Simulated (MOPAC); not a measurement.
# A workflow on TiCl4 (SMILES [Cl][Ti]([Cl])([Cl])[Cl]), part 3 of 3

MOPAC 23.2.5.

### 7 The triplet: a geometry optimisation at PM6-D3 (run 6)

job.mop

```
PM6-D3 EF CYCLES=200 TRIPLET GNORM=0.5 UHF AUX(PRECISION=6) THREADS=1
Cl4Ti charge 0

Cl -1.028937 1 -0.070265 1 1.917674 1
Ti 0.011155 1 -0.019076 1 0.006653 1
Cl 1.766771 1 -1.299658 1 0.098615 1
Cl -1.325016 1 -0.724954 1 -1.557836 1
Cl 0.627281 1 2.021369 1 -0.427623 1
```

The run is started by

```sh
$ mopac job.mop
```

job.out:

```text
MOPAC v23.2.5
PM6-D3 CALCULATION RESULTS

 *  PM6-D3     - CORRECT DISPERSION USING D3 METHOD
 *  TRIPLET    - SPIN STATE DEFINED AS A TRIPLET
 *  UHF        - UNRESTRICTED HARTREE-FOCK CALCULATION
 *  EF         - USE EF ROUTINE FOR MINIMUM SEARCH
 *  THREADS=1  - MULTI-THREADING NOT USED
 *  CYCLES=    - DO A MAXIMUM OF 200 STEPS
 *  GNORM      - EXIT WHEN GRADIENT NORM DROPS BELOW 0.500
 *  AUX        - OUTPUT AUXILIARY INFORMATION
PM6-D3 EF CYCLES=200 TRIPLET GNORM=0.5 UHF AUX(PRECISION=6) THREADS=1
 Cl4Ti charge 0

   ATOM   CHEMICAL          X               Y               Z
  NUMBER   SYMBOL      (ANGSTROMS)     (ANGSTROMS)     (ANGSTROMS)

     1      Cl         -1.02893700  *  -0.07026500  *   1.91767400  *
     2      Ti          0.01115500  *  -0.01907600  *   0.00665300  *
     3      Cl          1.76677100  *  -1.29965800  *   0.09861500  *
     4      Cl         -1.32501600  *  -0.72495400  *  -1.55783600  *
     5      Cl          0.62728100  *   2.02136900  *  -0.42762300  *

          CARTESIAN COORDINATES

    NO.       ATOM           X           Y           Z

     1        Cl         -1.0289     -0.0703      1.9177
     2        Ti          0.0112     -0.0191      0.0067
     3        Cl          1.7668     -1.2997      0.0986
     4        Cl         -1.3250     -0.7250     -1.5578
     5        Cl          0.6273      2.0214     -0.4276

           Empirical Formula: Cl4 Ti  =     5 atoms

      MOLECULAR POINT GROUP   :   C1

 TRIPLET STATE CALCULATION

          UHF CALCULATION, NO. OF ALPHA ELECTRONS =   17
                           NO. OF BETA  ELECTRONS =   15

          Geometry optimization using EF

          DIAGONAL MATRIX USED AS START HESSIAN

 CYCLE:     1 TIME:   0.129 TIME LEFT:  2.00D  GRAD.:    33.462 HEAT: -95.81688
 CYCLE:     2 TIME:   0.031 TIME LEFT:  2.00D  GRAD.:    36.952 HEAT: -97.47095
 CYCLE:     3 TIME:   0.023 TIME LEFT:  2.00D  GRAD.:    56.799 HEAT: -101.5592
 CYCLE:     4 TIME:   0.020 TIME LEFT:  2.00D  GRAD.:    54.970 HEAT: -102.8302
 CYCLE:     5 TIME:   0.020 TIME LEFT:  2.00D  GRAD.:    30.902 HEAT: -106.4044
 CYCLE:     6 TIME:   0.020 TIME LEFT:  2.00D  GRAD.:     9.982 HEAT: -107.4905
 CYCLE:     7 TIME:   0.016 TIME LEFT:  2.00D  GRAD.:    14.758 HEAT: -108.5248
 CYCLE:     8 TIME:   0.016 TIME LEFT:  2.00D  GRAD.:    39.774 HEAT: -113.9774
 CYCLE:     9 TIME:   0.031 TIME LEFT:  2.00D  GRAD.:    35.749 HEAT: -117.4126
 CYCLE:    10 TIME:   0.016 TIME LEFT:  2.00D  GRAD.:    26.755 HEAT: -117.9807
 CYCLE:    11 TIME:   0.012 TIME LEFT:  2.00D  GRAD.:    24.729 HEAT: -118.7830
 CYCLE:    12 TIME:   0.012 TIME LEFT:  2.00D  GRAD.:    36.131 HEAT: -120.0266
 CYCLE:    13 TIME:   0.016 TIME LEFT:  2.00D  GRAD.:    13.611 HEAT: -121.2405
 CYCLE:    14 TIME:   0.012 TIME LEFT:  2.00D  GRAD.:    10.353 HEAT: -121.6025
 CYCLE:    15 TIME:   0.016 TIME LEFT:  2.00D  GRAD.:    14.015 HEAT: -122.2905
 CYCLE:    16 TIME:   0.016 TIME LEFT:  2.00D  GRAD.:    11.866 HEAT: -122.6214
 CYCLE:    17 TIME:   0.012 TIME LEFT:  2.00D  GRAD.:     3.218 HEAT: -123.0891
 CYCLE:    18 TIME:   0.012 TIME LEFT:  2.00D  GRAD.:     2.115 HEAT: -123.1048
 CYCLE:    19 TIME:   0.012 TIME LEFT:  2.00D  GRAD.:     1.850 HEAT: -123.1117
 CYCLE:    20 TIME:   0.016 TIME LEFT:  2.00D  GRAD.:     4.779 HEAT: -123.1147
 CYCLE:    21 TIME:   0.008 TIME LEFT:  2.00D  GRAD.:     2.130 HEAT: -123.1448
 CYCLE:    22 TIME:   0.012 TIME LEFT:  2.00D  GRAD.:     0.940 HEAT: -123.1559
 CYCLE:    23 TIME:   0.016 TIME LEFT:  2.00D  GRAD.:     0.741 HEAT: -123.1635
 CYCLE:    24 TIME:   0.012 TIME LEFT:  2.00D  GRAD.:     0.515 HEAT: -123.1692
 CYCLE:    25 TIME:   0.012 TIME LEFT:  2.00D  GRAD.:     0.440 HEAT: -123.1696

     GRADIENT =  0.43972 IS LESS THAN CUTOFF =  0.50000

 -------------------------------------------------------------------------------
 PM6-D3 EF CYCLES=200 TRIPLET GNORM=0.5 UHF AUX(PRECISION=6) THREADS=1
 Cl4Ti charge 0

     GEOMETRY OPTIMISED USING EIGENVECTOR FOLLOWING (EF).
     SCF FIELD WAS ACHIEVED

                              PM6-D3 CALCULATION

          FINAL HEAT OF FORMATION =       -123.16963 KCAL/MOL =    -515.34173 KJ/MOL

          COSMO AREA              =        152.99 SQUARE ANGSTROMS
          COSMO VOLUME            =        150.70 CUBIC ANGSTROMS

          GRADIENT NORM           =          0.43972          =       0.19665 PER ATOM
          IONIZATION POTENTIAL    =          9.036057 EV
          ALPHA SOMO LUMO (EV)    =         -9.036 -2.527
          BETA  SOMO LUMO (EV)    =        -11.516 -3.639
          NO. OF ALPHA ELECTRONS  =         17
          NO. OF BETA  ELECTRONS  =         15
          MOLECULAR WEIGHT        =        189.7120         POINT GROUP:  C2v

          MOLECULAR DIMENSIONS (Angstroms)

            Atom       Atom       Distance
           Cl     5   Cl     4     3.88728
           Cl     3   Cl     1     3.64020
           Cl     1   Cl     4     2.00612

          SCF CALCULATIONS        =         27

          WALL-CLOCK TIME         =      0.531 SECONDS
          COMPUTATION TIME        =      0.529 SECONDS

   ATOM   CHEMICAL          X               Y               Z
  NUMBER   SYMBOL      (ANGSTROMS)     (ANGSTROMS)     (ANGSTROMS)

     1      Cl         -1.47933216  *  -0.28326833  *   1.45876552  *
     2      Ti          0.37016286  *   0.09695521  *  -0.05477714  *
     3      Cl          1.98571027  *  -1.28340225  *   0.03242074  *
     4      Cl         -1.70854642  *  -0.77636820  *  -0.92801176  *
     5      Cl          0.82497034  *   2.13466056  *  -0.46094045  *

                             CARTESIAN COORDINATES

   1   Cl       -1.479332158    -0.283268335     1.458765515
   2   Ti        0.370162864     0.096955211    -0.054777144
   3   Cl        1.985710268    -1.283402249     0.032420737
   4   Cl       -1.708546415    -0.776368203    -0.928011759
   5   Cl        0.824970344     2.134660561    -0.460940452

           Empirical Formula: Cl4 Ti  =     5 atoms

      MOLECULAR POINT GROUP   :   C2v

          ALPHA EIGENVALUES
 -27.75107 -27.46860 -26.30658 -26.12890 -16.05988 -13.97081 -13.82120 -13.58887
 -13.51520 -13.46479 -13.19848 -12.99840 -12.65621 -11.80307 -11.79573 -11.22744
  -9.03606  -2.52662  -2.06362  -1.93616  -1.51255  -1.31110   2.13298   2.21594
   2.30390  84.73680  85.09916  85.57355  86.10536  86.19586  86.39076  87.03129
  87.06460  87.09396  87.33468  87.38738  87.62018  87.66040  87.69350  87.75865
  87.77988  87.93746  87.97544  88.08453  88.14437

           BETA EIGENVALUES
 -26.75265 -26.62477 -25.55965 -24.85672 -14.48559 -13.79394 -13.57363 -13.37075
 -13.33312 -13.12791 -13.04497 -12.89396 -12.52348 -11.86047 -11.51632  -3.63892
  -2.98858  -1.72880  -1.44170  -1.25312  -1.17236  -0.95906   2.98423   3.12054
   4.39295  85.19992  85.60238  86.04388  86.29332  86.42294  86.71582  86.97639
  87.07400  87.30539  87.33685  87.53550  87.62314  87.67905  87.87094  87.87377
  87.93244  87.96457  88.07945  88.18345  88.41948

              NET ATOMIC CHARGES AND DIPOLE CONTRIBUTIONS

  ATOM NO.   TYPE          CHARGE      No. of ELECS.   s-Pop       p-Pop       d-Pop
    1         Cl          -0.050591        7.0506     1.99377     5.05418     0.00264
    2         Ti           0.301463        3.6985     0.89715     0.71748     2.08391
    3         Cl          -0.099900        7.0999     1.99005     5.10898     0.00087
    4         Cl          -0.050789        7.0508     1.99375     5.05441     0.00263
    5         Cl          -0.100183        7.1002     1.99006     5.10926     0.00087
 DIPOLE           X         Y         Z       TOTAL
 POINT-CHG.    -0.038    -0.013    -0.001     0.040
 HYBRID        -0.164    -0.050     0.018     0.172
 SUM           -0.202    -0.063     0.017     0.212

          ATOMIC ORBITAL ELECTRON POPULATIONS

     Atom    s        px        py        pz      x^2-y^2     xz        z^2       yz        xy
    1 Cl   1.99377   1.77061   1.87069   1.41287   0.00010   0.00051   0.00122   0.00064   0.00017
    2 Ti   0.89715   0.26565   0.23538   0.21645   0.45798   0.41619   0.36008   0.38710   0.46257
    3 Cl   1.99005   1.70935   1.69589   1.70373   0.00039   0.00020   0.00008   0.00013   0.00007
    4 Cl   1.99375   1.75638   1.86016   1.43787   0.00017   0.00064   0.00105   0.00061   0.00016
    5 Cl   1.99006   1.74214   1.66539   1.70173   0.00012   0.00008   0.00010   0.00024   0.00033

                    (SZ)    =    1.000000
                    (S**2)  =    2.018817

          ATOMIC ORBITAL SPIN POPULATIONS

    Atom   Total    s     px     py     pz   x^2-y^2  xz     z^2    yz     xy
         Atomic
    1 Cl  0.4932  0.001 -0.003  0.022  0.473  0.000  0.000 -0.000  0.000  0.000
    2 Ti  1.2084  0.867  0.015  0.021  0.040  0.022  0.040  0.121  0.057  0.025
    3 Cl -0.0962 -0.001 -0.024 -0.026 -0.046  0.000  0.000  0.000  0.000  0.000
    4 Cl  0.4908  0.001 -0.014  0.014  0.490  0.000 -0.000  0.000 -0.000  0.000
    5 Cl -0.0962 -0.001 -0.022 -0.028 -0.046  0.000  0.000  0.000  0.000  0.000

 *                    *
 * JOB ENDED NORMALLY *
 *                    *

 TOTAL JOB TIME:             0.54 SECONDS

 == MOPAC DONE ==
```

Run time: 0.56 s. Hardware: 1 thread of Intel Xeon Platinum 8259CL at 2.50GHz (Skylake/Cascade Lake), shared host.

The path in brief:

| step | energy from the first frame kept (eV) | largest force (eV/Å) |
| --- | --- | --- |
| 0 | 0.0000 | 1.1630 |
| 1 | -0.0717 | 1.3482 |
| 2 | -0.2490 | 1.9513 |
| 3 | -0.3041 | 1.8709 |
| 4 | -0.4591 | 1.0754 |
| 5 | -0.5062 | 0.3032 |
| 6 | -0.5511 | 0.3829 |
| 7 | -0.7875 | 1.1074 |
| 8 | -0.9365 | 1.1568 |
| 9 | -0.9611 | 0.7997 |
| 10 | -0.9959 | 0.7175 |
| 11 | -1.0498 | 1.0996 |
| 12 | -1.1025 | 0.3724 |
| 13 | -1.1182 | 0.3131 |
| 14 | -1.1480 | 0.4289 |
| 15 | -1.1624 | 0.3807 |
| 16 | -1.1826 | 0.0762 |
| 17 | -1.1833 | 0.0595 |
| 18 | -1.1836 | 0.0554 |
| 19 | -1.1837 | 0.1257 |
| 20 | -1.1850 | 0.0514 |
| 21 | -1.1855 | 0.0233 |
| 22 | -1.1859 | 0.0222 |
| 23 | -1.1861 | 0.0148 |
| 24 | -1.1861 | 0.0121 |

After the run. Bond lengths: Cl1–Ti2 2.420 Å, Ti2–Cl3 2.127 Å, Ti2–Cl4 2.418 Å, Ti2–Cl5 2.127 Å. Angles: Cl1–Ti2–Cl3 116.9°, Cl1–Ti2–Cl4 60.8°, Cl1–Ti2–Cl5 115.7°, Cl3–Ti2–Cl4 115.7°, Cl3–Ti2–Cl5 117.9°, Cl4–Ti2–Cl5 117.4°.

### 8 Summary of results

This closing draws on all 3 parts.

| quantity | value |
| --- | --- |
| run 1, PM6-D3: dipole moment | 0.01 D |
| run 1, PM6-D3: HOMO energy | -11.79 eV |
| run 1, PM6-D3: LUMO energy | -2.95 eV |
| run 1, PM6-D3: HOMO–LUMO gap | 8.83 eV |
| run 1, PM6-D3: heat of formation | -175.7 kcal/mol |
| run 2, PM6-D3: lowest harmonic wavenumber | 95 cm⁻¹ |
| run 2, PM6-D3: highest harmonic wavenumber | 390 cm⁻¹ |
| run 2, PM6-D3: zero-point energy | 12.2 kJ/mol |
| run 4, INDO/S(14 orbitals): dipole moment | 0.02 D |
| run 4, INDO/S(14 orbitals): HOMO energy | -11.66 eV |
| run 4, INDO/S(14 orbitals): LUMO energy | -2.69 eV |
| run 4, INDO/S(14 orbitals): HOMO–LUMO gap | 8.97 eV |
| run 4, INDO/S(14 orbitals): lowest excitation energy within this active space | 4.55 eV |
| triplet, run 5: total energy | -40.02223 Eh |
| triplet, run 5: dipole moment | 2.45 D |
| triplet, run 5: HOMO energy (over α and β) | -8.61 eV |
| triplet, run 5: LUMO energy (over α and β) | -6.75 eV |
| triplet, run 5: dispersion energy | -8.75 kJ/mol |
| triplet, run 5: heat of formation | -95.8 kcal/mol |
| triplet, run 5: ⟨S²⟩ | 2.019 |
| triplet, run 6: dipole moment | 0.21 D |
| triplet, run 6: HOMO energy (over α and β) | -9.04 eV |
| triplet, run 6: LUMO energy (over α and β) | -3.64 eV |
| triplet, run 6: heat of formation | -123.2 kcal/mol |
| triplet, run 6: ⟨S²⟩ | 2.019 |
| vertical energy of the triplet above the singlet | 3.463 eV |
| adiabatic energy of the triplet above the singlet (no zero-point term) | 2.277 eV |

What this shows: The program (run 2, PM6-D3) took a symmetry number of 1 where this shape has 12, so the entropy in its output is too high by R ln(12/1) = 4.94 cal/(mol K). At this shape the triplet lies 3.46 eV (80 kcal/mol) above the singlet. The adiabatic energy of the triplet above the singlet (no zero-point term) is 2.28 eV (52 kcal/mol). All 9 modes (run 2, PM6-D3) are real, so the shape is a minimum at this level. The brightest of the 19 transitions from the ground state lies at 4.74 eV (261 nm, f = 0.016); the lowest, at 4.55 eV, has f = 0.000.
